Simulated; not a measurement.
**HfTeS: from a guess to a relaxed structure**

Aim: relax a trial structure of HfTeS and see where it ends.

Method: DFT PBE, scalar-relativistic, plane waves, PAW.

## Step 1: The structure to begin with

It takes space group P4/mmm (No. 123, tetragonal). Conventional cell: a = 3.158 Å, b = 3.158 Å, c = 8.472 Å, α = 90.00°, β = 90.00°, γ = 90.00°. Around Hf (site symmetry 4/mmm) lie 4 Hf at 3.16 Å. Around Te (site symmetry 4/mmm) lie 4 S at 2.23 Å. S (site symmetry 4/mmm) has 4 Te at 2.23 Å in its first shell of neighbours.

Coordinates:

```cif
data_structure
_symmetry_space_group_name_H-M 'P 1'
_symmetry_Int_Tables_number 1
_cell_length_a 3.1582
_cell_length_b 3.1582
_cell_length_c 8.4718
_cell_angle_alpha 90.000
_cell_angle_beta 90.000
_cell_angle_gamma 90.000
_cell_volume 84.50
loop_
_atom_site_label
_atom_site_type_symbol
_atom_site_fract_x
_atom_site_fract_y
_atom_site_fract_z
_atom_site_occupancy
Hf1 Hf 0.00000 0.00000 0.50000 1
Te1 Te 0.50000 0.50000 0.00000 1
S1 S 0.00000 0.00000 0.00000 1
```

The cell is invented: random cell by space group and Wyckoff sites (P4/mmm, No. 123). Its size is a rough estimate.

## Step 2: Probe: one point on a coarse mesh

input.yaml

```yaml
crystal:
  lattice:
    - [3.15823919, 0.0, 0.0]
    - [0.0, 3.15823919, 0.0]
    - [0.0, 0.0, 8.47178657]
  atoms:
    - { symbol: Hf, position: [0.0, 0.0, 0.5] }
    - { symbol: Te, position: [0.5, 0.5, 0.0] }
    - { symbol: S, position: [0.0, 0.0, 0.0] }
basis:
  ecutwfc: 420
kpoints:
  mp_grid: { grid: [6, 6, 2] }
hamiltonian:
  xc: pbe
scf:
  occupations: { method: gaussian, width: 0.1 }
  lower_state_search: "off"
output:
  forces: true
  stress: true
  eigenvalues: true
```

The run is started by

```sh
> dft run input.yaml --threads 1 --pin off --max-ram 2560MiB --backend cpu --events-out ev --progress --plain --runs-dir out
```

Standard output, shortened:

```text
Warning: RAYON_NUM_THREADS=1 ignored (pool sized by the plan → 1); use --threads N
[...]
Pseudopotentials: kind: paw
Pseudopotential: Hf, paw, valence charge 26, recommended cutoff 420 eV (normal), Hf.paw
Pseudopotential: Te, paw, valence charge 16, recommended cutoff 420 eV (normal), Te.paw
Pseudopotential: S, paw, valence charge 6, recommended cutoff 420 eV (normal), S.paw
Functional definition: PBE
[...]
Crystal: 3 atoms, lattice volume = 84.502 Å³
Basis set: ecut = 420 eV, 1653 PW (Γ), exchange–correlation on 48×48×120 points (8 copies of the dense FFT grid, shifted against one another)
Bands: 29, of which v1, the nominal top of the filled ones, is band 24 counted from 1 (23 counted from 0)
Symmetry: 16 space group operations
[...]
SCF iter  11: F=-23595.471597 eV  HF=-23595.471598 eV  |F-HF|=7.67e-8  |Δ(HF+E_count)|=   3.48e-8  Δρ=4.45e-6  dr2=8.65e-8  ethr=2.08e-10  ⟨swp⟩=5.3  Hψ=2248  notcnv=0
[...]
SCF converged after 11 iterations
Free energy (F): -23595.471597 eV
[...]
E sigma→0 (E₀):  -23595.455341 eV
Entropy (-TS):   -0.032514 eV (-10.838 meV/atom)
Fermi energy:    10.766991 eV
[...]
--- Forces (eV/Å), atoms counted from 1 ---
  atom   1  Hf    -0.00000000    -0.00000000     0.00000000
  atom   2  Te     0.00000000     0.00000000     0.00000000
  atom   3  S     -0.00000000     0.00000000     0.00000000
[...]
--- Stress (GPa, compression-positive) ---
       46.819386       0.000000       0.000000
        0.000000      46.819386       0.000000
        0.000000       0.000000      -2.408186
  P = ⅓ Tr σ = 30.4102 GPa (304.102 kbar)
--- Band table (eV; the first three rows and the last of 20) ---
[...]
```

Run time: 6 s. Hardware: 1 thread of Intel Xeon at 2.50GHz (Skylake/Cascade Lake), shared host; peak memory 0.4 GiB.

The probe gives pressure 30.4 GPa, largest force 0.00 eV/Å, gap on this mesh none (metal). A cheap, loose relaxation comes first.

(Part 1 of 3 ends here.)
